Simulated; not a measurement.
# Y3GaC: a trial structure relaxed, part 3 of 3

Where does Y3GaC go from the start given, rhombohedral perovskite type (R-3c, No. 167)?

DFT PBEsol, scalar-relativistic, plane waves, PAW. The steps go on from the part before.

### Step 4. Full relaxation

input.yaml

```yaml
crystal:
  lattice:
    - [3.3890587219, 1.9566739654, 5.5407727121]
    - [-3.3890587219, 1.9566739654, 5.5407727121]
    - [0.0, -3.9133479308, 5.5407727121]
  atoms:
    - { symbol: "Y", position: [0.7030545239, 0.7969454761, 0.25] }
    - { symbol: "Y", position: [0.7969454761, 0.25, 0.7030545239] }
    - { symbol: "Y", position: [0.2969454761, 0.2030545239, 0.75] }
    - { symbol: "Y", position: [0.75, 0.2969454761, 0.2030545239] }
    - { symbol: "Y", position: [0.2030545239, 0.75, 0.2969454761] }
    - { symbol: "Y", position: [0.25, 0.7030545239, 0.7969454761] }
    - { symbol: Ga, position: [0.25, 0.25, 0.25] }
    - { symbol: Ga, position: [0.75, 0.75, 0.75] }
    - { symbol: C, position: [0.0, 0.0, 0.0] }
    - { symbol: C, position: [0.5, 0.5, 0.5] }
basis:
  ecutwfc: 420
kpoints:
  mp_grid: { grid: [6, 6, 6] }
hamiltonian:
  xc: pbesol
scf:
  occupations: { method: gaussian, width: 0.01 }
output:
  forces: true
  stress: true
  eigenvalues: true
relax:
  adjacent_minimum: "off"
  f_tol: 0.01
  max_steps: 80
  cell: { stress_tol: 0.05 }
```

The run is started by

```
$ dft run input.yaml --threads 1 --pin off --max-ram 2560MiB --backend cpu --events-out ev --progress --plain --runs-dir out
```

Output:

```text
Warning: RAYON_NUM_THREADS=1 ignored (pool sized by the plan → 1); use --threads N
Engine: dft, aarch64-unknown-linux-gnu
Pseudopotentials: kind: paw
Pseudopotential: Y, paw, valence charge 11, recommended cutoff 420 eV (normal), Y.paw
Pseudopotential: Ga, paw, valence charge 13, recommended cutoff 420 eV (normal), Ga.paw
Pseudopotential: C, paw, valence charge 4, recommended cutoff 420 eV (normal), C.paw
Functional definition: PBEsol
  exchange = pbesol_x
  correlation = pbesol_c
Crystal: 10 atoms, lattice volume = 220.455 Å³
Basis set: ecut = 420 eV, 4285 PW (Γ), exchange–correlation on 96×96×96 points (8 copies of the dense FFT grid, shifted against one another)
Bands: 60, of which v1, the nominal top of the filled ones, is band 50 counted from 1 (49 counted from 0)
Symmetry: 12 space group operations
Space group: R-3c (ITA 167), of the structure as read, at distance tolerance 6.0e-5 Å
k-points: 32 of 216
Non-local potential: Y, projectors of the file, l = 0: 3, l = 1: 2, l = 2: 2, l = 3: 1
Non-local potential: Ga, projectors of the file, l = 0: 2, l = 1: 2, l = 2: 3, l = 3: 1
Non-local potential: C, projectors of the file, l = 0: 2, l = 1: 2, l = 2: 1
PAW form: soft (Blöchl's): semilocal exchange-correlation on the pseudo side does not see the compensation charge
PAW frozen core: Y, regenerated for the run's functional, and the local potential with it (the file was generated under x = pbe(κ = 0.804, μ = 0.2195149727645171), c = pbe(β = 0.06672455060314922))
PAW frozen core: Ga, regenerated for the run's functional, and the local potential with it (the file was generated under x = pbe(κ = 0.804, μ = 0.2195149727645171), c = pbe(β = 0.06672455060314922))
PAW frozen core: C, regenerated for the run's functional, and the local potential with it (the file was generated under x = pbe(κ = 0.804, μ = 0.2195149727645171), c = pbe(β = 0.06672455060314922))
PAW one-centre angular grid: Y, 590 points (default); XC on 64 Gauss nodes
PAW one-centre angular grid: Ga, 590 points (default); XC on 64 Gauss nodes
PAW one-centre angular grid: C, 110 points (default); XC on 64 Gauss nodes
Initial density: superposition of atomic densities (neutral atoms: chi_scale 0, normalization atom), corrected by the library's trained network
Initial wavefunctions: pseudopotential atomic-orbital guess
Functional: x = pbesol(κ = 0.804, μ = 0.12345679012345678), c = pbesol(β = 0.046)
SCF iter   1: F=—  HF=-30755.519329 eV  |F-HF|=—  |Δ(HF+E_count)|=         —  Δρ=5.11e-3  dr2=1.10e-1  ethr=1.77e-3  ⟨swp⟩=6.4  Hψ=7143  notcnv=0
preconditioner: auto → Resta (q_TF=auto, 2.392 Å⁻¹)  ε∞=3.5  [insulator: Δε(μ)=0.184 eV  Ē_g=14.870 eV  σ=0.010 eV  W_gap=0.83  n_scr=58 (ndim 8)  ℏωp=23.5 eV  f_vac=0.000  D(μ)=1.96/eV (n_scr^D=8)  ε∞_Penn≈3.5]
SCF iter   2: F=—  HF=-30755.495501 eV  |F-HF|=—  |Δ(HF+E_count)|=   2.38e-2  Δρ=2.09e-3  dr2=9.35e-3  ethr=1.10e-4  ⟨swp⟩=2.0  Hψ=2922  notcnv=0  defer=118
SCF iter   3: F=—  HF=-30755.494100 eV  |F-HF|=—  |Δ(HF+E_count)|=   1.40e-3  Δρ=9.01e-4  dr2=1.31e-3  ethr=9.35e-6  ⟨swp⟩=2.0  Hψ=2516  notcnv=0  defer=118
SCF iter   4: F=—  HF=-30755.494140 eV  |F-HF|=—  |Δ(HF+E_count)|=   4.04e-5  Δρ=3.17e-4  dr2=1.29e-4  ethr=1.31e-6  ⟨swp⟩=2.0  Hψ=2249  notcnv=0  defer=118
SCF iter   5: F=—  HF=-30755.494163 eV  |F-HF|=—  |Δ(HF+E_count)|=   2.22e-5  Δρ=9.89e-5  dr2=1.44e-5  ethr=1.29e-7  ⟨swp⟩=2.0  Hψ=2633  notcnv=0  defer=118
SCF iter   6: F=—  HF=-30755.493963 eV  |F-HF|=—  |Δ(HF+E_count)|=   2.00e-4  Δρ=1.86e-5  dr2=4.70e-7  ethr=1.44e-8  ⟨swp⟩=2.0  Hψ=2632  notcnv=0  defer=118
SCF iter   7: F=-30755.493963 eV  HF=-30755.493963 eV  |F-HF|=1.47e-8  |Δ(HF+E_count)|=   1.41e-7  Δρ=2.57e-6  dr2=1.42e-8  ethr=1.00e-10  ⟨swp⟩=9.3  Hψ=8022  notcnv=0
SCF 1 converged in 7 iterations: F = -30755.493963 eV  dr2 = 1.42e-8
relax step   1: F+E_penalty+E_count = -30755.49396311 eV  Δ(F+E_penalty+E_count) = +0.000e0 eV  max|allowed force component| = 6.900e-3 eV/Å  Δτ_max = 0.0000 Å  P = +0.043 GPa  Ω = 220.455 Å³  (7 SCF iters, dr2 threshold 1.00e-7 eV, accepted)
Crystal: 10 atoms, lattice volume = 220.676 Å³
Initial density: handed on by an earlier stage of this run
Initial wavefunctions: those handed on with the density
iter 1 solved again at ethr=2.69e-7 eV; its pass at ethr=3.10e-3 eV (dr2=2.69e-4 eV) is discarded
SCF iter   1: F=—  HF=-30755.494119 eV  |F-HF|=—  |Δ(HF+E_count)|=         —  Δρ=2.82e-4  dr2=2.51e-4  ethr=2.69e-7  ⟨swp⟩=3.4  Hψ=8587  notcnv=0
preconditioner: auto → Resta (q_TF=auto, 2.391 Å⁻¹)  ε∞=3.5  [insulator: Δε(μ)=0.187 eV  Ē_g=14.865 eV  σ=0.010 eV  W_gap=0.83  n_scr=58 (ndim 8)  ℏωp=23.4 eV  f_vac=0.000  D(μ)=1.96/eV (n_scr^D=8)  ε∞_Penn≈3.5]
SCF iter   2: F=—  HF=-30755.494076 eV  |F-HF|=—  |Δ(HF+E_count)|=   4.23e-5  Δρ=1.24e-4  dr2=2.49e-5  ethr=2.51e-7  ⟨swp⟩=2.0  Hψ=2430  notcnv=0
SCF iter   3: F=—  HF=-30755.494075 eV  |F-HF|=—  |Δ(HF+E_count)|=   1.92e-6  Δρ=6.24e-5  dr2=5.40e-6  ethr=2.49e-8  ⟨swp⟩=2.0  Hψ=2468  notcnv=0
SCF iter   4: F=—  HF=-30755.493878 eV  |F-HF|=—  |Δ(HF+E_count)|=   1.97e-4  Δρ=2.97e-5  dr2=1.16e-6  ethr=5.40e-9  ⟨swp⟩=2.0  Hψ=2413  notcnv=0
SCF iter   5: F=—  HF=-30755.493877 eV  |F-HF|=—  |Δ(HF+E_count)|=   1.83e-7  Δρ=7.68e-6  dr2=1.04e-7  ethr=1.16e-9  ⟨swp⟩=2.0  Hψ=2695  notcnv=0
SCF iter   6: F=-30755.493877 eV  HF=-30755.493877 eV  |F-HF|=5.82e-11  |Δ(HF+E_count)|=   1.88e-9  Δρ=1.38e-6  dr2=3.26e-9  ethr=2.15e-11  ⟨swp⟩=5.0  Hψ=6113  notcnv=0
SCF 2 converged in 6 iterations: F = -30755.493877 eV  dr2 = 3.26e-9
relax step   2: F+E_penalty+E_count = -30755.49387748 eV  Δ(F+E_penalty+E_count) = +8.563e-5 eV  max|allowed force component| = 2.521e-3 eV/Å  Δτ_max = 0.0041 Å  P = -0.057 GPa  Ω = 220.676 Å³  energy of the carried Pulay correction = -7.137e-5 eV  (6 SCF iters, dr2 threshold 2.15e-8 eV, rejected (line search))
Crystal: 10 atoms, lattice volume = 220.568 Å³
iter 1 solved again at ethr=5.23e-8 eV; its pass at ethr=3.10e-3 eV (dr2=5.23e-5 eV) is discarded
SCF iter   1: F=—  HF=-30755.494315 eV  |F-HF|=—  |Δ(HF+E_count)|=         —  Δρ=1.19e-4  dr2=4.81e-5  ethr=5.23e-8  ⟨swp⟩=3.1  Hψ=8277  notcnv=0
preconditioner: auto → Resta (q_TF=auto, 2.391 Å⁻¹)  ε∞=3.5  [insulator: Δε(μ)=0.187 eV  Ē_g=14.865 eV  σ=0.010 eV  W_gap=0.83  n_scr=58 (ndim 8)  ℏωp=23.5 eV  f_vac=0.000  D(μ)=1.96/eV (n_scr^D=8)  ε∞_Penn≈3.5]
SCF iter   2: F=—  HF=-30755.494305 eV  |F-HF|=—  |Δ(HF+E_count)|=   9.49e-6  Δρ=5.28e-5  dr2=5.22e-6  ethr=4.81e-8  ⟨swp⟩=2.0  Hψ=2430  notcnv=0
SCF iter   3: F=—  HF=-30755.494109 eV  |F-HF|=—  |Δ(HF+E_count)|=   1.96e-4  Δρ=2.68e-5  dr2=1.29e-6  ethr=5.22e-9  ⟨swp⟩=2.0  Hψ=2691  notcnv=0
SCF iter   4: F=—  HF=-30755.494109 eV  |F-HF|=—  |Δ(HF+E_count)|=   9.40e-8  Δρ=1.24e-5  dr2=2.61e-7  ethr=1.29e-9  ⟨swp⟩=2.0  Hψ=2506  notcnv=0
SCF iter   5: F=—  HF=-30755.494109 eV  |F-HF|=—  |Δ(HF+E_count)|=   5.35e-8  Δρ=3.06e-6  dr2=1.96e-8  ethr=2.61e-10  ⟨swp⟩=2.0  Hψ=2723  notcnv=0
SCF iter   6: F=—  HF=-30755.494109 eV  |F-HF|=—  |Δ(HF+E_count)|=  8.22e-10  Δρ=6.55e-7  dr2=6.74e-10  ethr=1.96e-11  ⟨swp⟩=2.0  Hψ=2751  notcnv=0
SCF iter   7: F=-30755.494109 eV  HF=-30755.494109 eV  |F-HF|=3.64e-12  |Δ(HF+E_count)|=  1.27e-10  Δρ=8.08e-8  dr2=8.97e-12  ethr=1.00e-12  ⟨swp⟩=4.2  Hψ=6704  notcnv=0
SCF 3 converged in 7 iterations: F = -30755.494109 eV  dr2 = 8.97e-12
relax step   3: F+E_penalty+E_count = -30755.49410932 eV  Δ(F+E_penalty+E_count) = -1.462e-4 eV  max|allowed force component| = 3.862e-3 eV/Å  Δτ_max = 0.0027 Å  P = -0.010 GPa  Ω = 220.568 Å³  energy of the carried Pulay correction = -3.647e-5 eV  (7 SCF iters, accepted)
Initial wavefunctions: pseudopotential atomic-orbital guess (no wavefunctions were taken with the density)
iter 1 solved again at ethr=7.36e-8 eV; its pass at ethr=3.10e-3 eV (dr2=7.36e-5 eV) is discarded
SCF iter   1: F=—  HF=-30755.494316 eV  |F-HF|=—  |Δ(HF+E_count)|=         —  Δρ=1.99e-6  dr2=6.75e-10  ethr=7.36e-8  ⟨swp⟩=3.6  Hψ=12708  notcnv=0
eigensolver tolerance schedule: the retry pair's looser diagonalisation over-reported the residual by 109016.90 of it (diagonalisation noise at an unbounded share of the residual, at the tolerance the schedule requests for it); recorded, not acted on — ethr = c·dr2/N_el stays at c = 1.0e-1
SCF iter   2: F=—  HF=-30755.494126 eV  |F-HF|=—  |Δ(HF+E_count)|=   1.90e-4  Δρ=1.03e-6  dr2=2.85e-10  ethr=1.00e-12  ⟨swp⟩=3.4  Hψ=4846  notcnv=0
SCF iter   3: F=-30755.494126 eV  HF=-30755.494126 eV  |F-HF|=1.09e-10  |Δ(HF+E_count)|=  3.27e-10  Δρ=5.27e-7  dr2=6.25e-11  ethr=1.00e-12  ⟨swp⟩=3.1  Hψ=6474  notcnv=0
SCF 4 converged in 3 iterations: F = -30755.494126 eV  dr2 = 6.25e-11
relax step   4: F+E_penalty+E_count = -30755.49412606 eV  Δ(F+E_penalty+E_count) = -1.674e-5 eV  max|allowed force component| = 3.863e-3 eV/Å  Δτ_max = 0.0000 Å  P = -0.010 GPa  Ω = 220.568 Å³  stress off target by 1.89e-2 GPa  SCF on the basis re-selected at this cell (its energy is not comparable with the rows above)  (3 SCF iters)
basis re-selected at this cell: Δ(F+E_penalty+E_count) = -1.674e-5 eV, ΔP = +0.000 GPa vs the last step (what re-selecting the basis moved, of the pressure what is left beyond the Pulay correction that the steps carried, after the strain that the cell walked since its last selection, with what the two solves' SCF thresholds leave and, on support functions, any second-order correction that the steps lacked; it is no measure of the basis error at this ecutwfc). This SCF's stress stands 1.89e-2 GPa from its target on what of the cell is left free (relax.cell.stress_tol is 5.00e-2 GPa) and its largest allowed force component is 3.86e-3 eV/Å (relax.f_tol is 1.00e-2 eV/Å): within both
SCF converged after 3 iterations
Free energy (F): -30755.494126 eV
Harris-Foulkes:  -30755.494126 eV  (|F-HF|=1.09e-10)
Internal energy: -30755.494028 eV  (E = F + TS)
E sigma→0 (E₀):  -30755.494077 eV
Entropy (-TS):   -0.000098 eV (-0.010 meV/atom)
Fermi energy:    10.323571 eV
--- Per-component energies (eV) ---
  E_band       = -637.982816
  E_kinetic    = 2244.504611
  E_local      = -7404.495717  (includes V_loc(G=0)·N_el)
  E_nonlocal   = 1208.739197
  E_hartree    = 2949.947520
  E_xc         = -1268.163605
  E_vxc        = -1430.975251  (∫ρ·V_xc dr)
  E_paw        = -20725.187371  (= ΣΔE_a)
  E_vpaw       = -1155.650021  (= ΣTr[D̂ρ^β])
  E_aug_tail   = -0.000240  (compensation charges beyond the density's cutoff)
  E_ewald      = -7763.499218
  E_core_change = 2.660793  (= ΣΔE_core)
  E_smearing   = -0.000098  (= −TS)
  E_closure    = -0.000000  (closes the sum)
  Σ components = -30755.494126   (vs F -30755.494126, Δ=0.00e0)
--- Forces (eV/Å), atoms counted from 1 ---
  atom   1  Y     -0.00386289    -0.00000000     0.00000000
  atom   2  Y      0.00193144     0.00334536     0.00000000
  atom   3  Y      0.00386289     0.00000000     0.00000000
  atom   4  Y     -0.00193144     0.00334536     0.00000000
  atom   5  Y     -0.00193144    -0.00334536    -0.00000000
  atom   6  Y      0.00193144    -0.00334536     0.00000000
  atom   7  Ga     0.00000000    -0.00000000    -0.00000000
  atom   8  Ga    -0.00000000     0.00000000     0.00000000
  atom   9  C     -0.00000000    -0.00000000     0.00000000
  atom  10  C     -0.00000000     0.00000000     0.00000000
  max |Σ_I F_I| component: 9.90e-18 eV/Å
--- Stress (GPa, compression-positive) ---
       -0.018876      -0.000000       0.000000
       -0.000000      -0.018876      -0.000000
        0.000000      -0.000000       0.008657
  P = ⅓ Tr σ = -0.0097 GPa (-0.097 kbar)
--- Band table (eV; the first three rows and the last of 32) ---
  k-point 0: bands = ["-31.7139", "-31.6306", "-31.6306", "-31.6242", "-31.5886", "-31.5886", "-12.3543", "-12.0695", "-12.0695", "-12.0416", "-12.0416", "-12.0314", "-12.0314", "-11.7434", "-11.7012", "-11.7012", "-11.5512", "-11.5221", "-11.5221", "-11.4305", "-11.4305", "-11.4036", "-11.3521", "-11.3521", "-3.5454", "-3.5454", "-3.5454", "-3.5454", "-3.5257", "-3.5256", "-3.5256", "-3.5236", "-3.5193", "-3.5193", "0.4793", "2.7197", "3.9561", "4.8455", "6.8514", "6.8514", "6.8908", "9.6309", "9.6309", "9.7365", "9.7966", "9.7966", "9.8278", "9.8700", "9.8700", "10.4043", "10.5625", "10.5625", "11.0535", "11.3826", "11.3826", "11.7823", "11.7831", "11.7831", "12.7987", "12.7987"]
  k-point 1: bands = ["-31.7083", "-31.6359", "-31.6279", "-31.6222", "-31.5914", "-31.5910", "-12.3171", "-12.0766", "-12.0471", "-12.0421", "-12.0254", "-12.0013", "-11.9844", "-11.7555", "-11.7173", "-11.6914", "-11.5761", "-11.5419", "-11.5352", "-11.4771", "-11.4329", "-11.4091", "-11.3728", "-11.3673", "-3.5449", "-3.5448", "-3.5443", "-3.5443", "-3.5252", "-3.5248", "-3.5247", "-3.5231", "-3.5197", "-3.5192", "0.6077", "2.5245", "4.0660", "4.8811", "7.0068", "7.0176", "7.0322", "9.2256", "9.2274", "9.4975", "9.5078", "9.7102", "9.7725", "9.9153", "10.0618", "10.1434", "10.4312", "10.4695", "11.1716", "11.4305", "11.5069", "11.9864", "12.0111", "12.0600", "12.6965", "12.7087"]
  k-point 2: bands = ["-31.6931", "-31.6511", "-31.6202", "-31.6158", "-31.5992", "-31.5977", "-12.2291", "-12.1029", "-12.0034", "-11.9925", "-11.9684", "-11.9232", "-11.9049", "-11.7820", "-11.7537", "-11.6754", "-11.6611", "-11.6056", "-11.5888", "-11.5696", "-11.4353", "-11.4138", "-11.4089", "-11.3943", "-3.5438", "-3.5437", "-3.5423", "-3.5422", "-3.5240", "-3.5234", "-3.5233", "-3.5214", "-3.5207", "-3.5191", "0.9658", "2.0489", "4.3591", "4.8923", "7.4213", "7.4293", "7.4378", "8.6255", "8.6667", "8.8154", "9.1058", "9.4254", "9.5358", "9.6312", "9.7944", "9.8827", "10.6681", "10.6694", "11.3333", "11.4761", "11.8018", "12.2866", "12.5261", "12.5938", "12.6102", "12.8640"]
  k-point 31: bands = ["-31.6693", "-31.6693", "-31.6097", "-31.6097", "-31.6097", "-31.6097", "-12.1135", "-12.1135", "-11.9193", "-11.9193", "-11.9193", "-11.9193", "-11.8268", "-11.8268", "-11.7189", "-11.7189", "-11.7189", "-11.7189", "-11.6416", "-11.6416", "-11.4323", "-11.4323", "-11.4323", "-11.4323", "-3.5444", "-3.5444", "-3.5444", "-3.5444", "-3.5222", "-3.5222", "-3.5198", "-3.5198", "-3.5198", "-3.5198", "1.4933", "1.4933", "4.6997", "4.6997", "8.0292", "8.0292", "8.0949", "8.0949", "8.0949", "8.0949", "9.1417", "9.1417", "9.5179", "9.5179", "9.5179", "9.5179", "11.2857", "11.2857", "11.2857", "11.2857", "12.3324", "12.3324", "12.5980", "12.5980", "12.5980", "12.5980"]
--- Relaxed structure (3 steps of the walk, 2 accepted, 1 SCFs on fresh bases) ---
  F+E_penalty+E_count = -30755.49412606 eV   max|allowed force component| = 3.863e-3 eV/Å   (the final SCF, on the basis selected at the relaxed cell)
  cell:  # Å, volume = 220.5678 Å³
    - [3.3913310244090566, 1.9579858798536982, 5.536191249928651]
    - [-3.3913310244090566, 1.9579858798536982, 5.536191249928651]
    - [-2.2080782096216537e-35, -3.9159717597073964, 5.536191249928651]
  atoms:
    - { symbol: Y, position: [0.7026501796777198, 0.7973498203222807, 0.2500000000000002] }
    - { symbol: Y, position: [0.7973498203222806, 0.25000000000000017, 0.7026501796777197] }
    - { symbol: Y, position: [0.29734982032228047, 0.20265017967771953, 0.75] }
    - { symbol: Y, position: [0.75, 0.29734982032228047, 0.2026501796777195] }
    - { symbol: Y, position: [0.20265017967771962, 0.75, 0.2973498203222806] }
    - { symbol: Y, position: [0.2500000000000001, 0.7026501796777197, 0.7973498203222806] }
    - { symbol: Ga, position: [0.25, 0.25, 0.25] }
    - { symbol: Ga, position: [0.7500000000000002, 0.7500000000000002, 0.7500000000000002] }
    - { symbol: C, position: [6.3982495521615555e-21, -6.398249552161557e-21, 9.509697470002225e-37] }
    - { symbol: C, position: [0.5, 0.5, 0.5] }
```

Wall time 2.1 min (1 thread of Arm Neoverse V1, shared host); peak memory 0.68 GiB.

Step by step:

| step | E - E(step 1) (eV/cell) | largest force component (eV/Å) | pressure (GPa) | volume (Å³) |
| --- | --- | --- | --- | --- |
| 1 | 0.0000 | 0.0069 | 0.04 | 220.45 |
| 2 | 0.0001 | 0.0025 | -0.06 | 220.68 |
| 3 | -0.0001 | 0.0039 | -0.01 | 220.57 |
| 4 | -0.0002 | 0.0039 | -0.01 | 220.57 |

Step 1 is the start. Step 4 repeats the geometry before it on a plane-wave basis chosen anew for that cell, so its energy need not be comparable with the rows above. Step 2 was tried and not accepted.

Lengths and angles in the start's conventional setting:

|  | before | after | change |
| --- | --- | --- | --- |
| a (Å) | 6.778 | 6.783 | +0.1 % |
| b (Å) | 6.778 | 6.783 | +0.1 % |
| c (Å) | 16.622 | 16.609 | -0.1 % |
| volume (Å³/atom) | 22.05 | 22.06 | +0.1 % |
| shortest distance (Å) | 2.418 | 2.419 | 0.0 % |
| space group (0.01 Å) | R-3c | R-3c | same |

The run keeps the 12 symmetry operations of the start, so it could not have lowered the symmetry.

### Step 5. Second relaxation

input.yaml

```yaml
crystal:
  lattice:
    - [3.3913310244, 1.9579858799, 5.5361912499]
    - [-3.3913310244, 1.9579858799, 5.5361912499]
    - [0.0, -3.9159717597, 5.5361912499]
  atoms:
    - { symbol: "Y", position: [0.7026501797, 0.7973498203, 0.25] }
    - { symbol: "Y", position: [0.7973498203, 0.25, 0.7026501797] }
    - { symbol: "Y", position: [0.2973498203, 0.2026501797, 0.75] }
    - { symbol: "Y", position: [0.75, 0.2973498203, 0.2026501797] }
    - { symbol: "Y", position: [0.2026501797, 0.75, 0.2973498203] }
    - { symbol: "Y", position: [0.25, 0.7026501797, 0.7973498203] }
    - { symbol: Ga, position: [0.25, 0.25, 0.25] }
    - { symbol: Ga, position: [0.75, 0.75, 0.75] }
    - { symbol: C, position: [0.0, 0.0, 0.0] }
    - { symbol: C, position: [0.5, 0.5, 0.5] }
basis:
  ecutwfc: 420
kpoints:
  mp_grid: { grid: [6, 6, 6] }
hamiltonian:
  xc: pbesol
scf:
  occupations: { method: gaussian, width: 0.1 }
output:
  forces: true
  stress: true
  eigenvalues: true
relax:
  adjacent_minimum: "off"
  f_tol: 0.01
  max_steps: 80
  cell: { stress_tol: 0.05 }
```

The run is started by

```
$ dft run input.yaml --threads 1 --pin off --max-ram 2560MiB --backend cpu --events-out ev --progress --plain --runs-dir out
```

Output, shortened:

```text
Warning: RAYON_NUM_THREADS=1 ignored (pool sized by the plan → 1); use --threads N
[...]
[... 5 set-up lines as earlier in the session ...]
[...]
Crystal: 10 atoms, lattice volume = 220.568 Å³
[...]
    - { symbol: Y, position: [0.75, 0.2973498203, 0.2026501797] }
    - { symbol: Y, position: [0.2026501797, 0.75, 0.2973498203] }
    - { symbol: Y, position: [0.25000000000000006, 0.7026501797, 0.7973498203000001] }
    - { symbol: Ga, position: [0.25000000000000006, 0.25000000000000006, 0.25000000000000006] }
    - { symbol: Ga, position: [0.75, 0.75, 0.7500000000000001] }
    - { symbol: C, position: [0.0, 0.0, 0.0] }
    - { symbol: C, position: [0.5000000000000001, 0.5000000000000001, 0.5000000000000001] }
```

Run time: 65 s. Hardware: 1 thread of Arm Neoverse V1, shared host; peak memory 0.67 GiB.

Step by step:

| step | E - E(step 1) (eV/cell) | largest force component (eV/Å) | pressure (GPa) | volume (Å³) |
| --- | --- | --- | --- | --- |
| 1 | 0.0000 | 0.0045 | -0.01 | 220.57 |
| 2 | 0.0000 | 0.0045 | -0.01 | 220.57 |

Step 1 is the start. Step 2 repeats the geometry before it on a plane-wave basis chosen anew for that cell, so its energy need not be comparable with the rows above.

Lengths and angles in the start's conventional setting:

|  | before | after | change |
| --- | --- | --- | --- |
| a (Å) | 6.783 | 6.783 | 0.0 % |
| b (Å) | 6.783 | 6.783 | 0.0 % |
| c (Å) | 16.609 | 16.609 | 0.0 % |
| volume (Å³/atom) | 22.06 | 22.06 | 0.0 % |
| shortest distance (Å) | 2.419 | 2.419 | 0.0 % |
| space group (0.01 Å) | R-3c | R-3c | same |

Forces and stress were held to the start's 12 operations: a distortion of lower symmetry was not tested.

### Step 6. Results

What follows sums up all 3 parts. Changes of volume or cell count from the first structure of part 1.

Formation energies count from the elements, computed with the same settings in runs not shown here.

| quantity | value |
| --- | --- |
| cell (conventional) | a = 6.783 Å, b = 6.783 Å, c = 16.609 Å, α = 90.00°, β = 90.00°, γ = 120.00° |
| space group | R-3c (No. 167) |
| volume | 22.06 Å³/atom |
| gap on the mesh | none (metal) |
| formation energy from the elements | -0.527 eV/atom |

**Reading.** The space group stayed R-3c, and from the first guess the volume went from 20.46 to 22.06 Å³/atom. With -0.53 eV/atom it lies under the elements, which doesn't yet make it stable against other compounds of them.
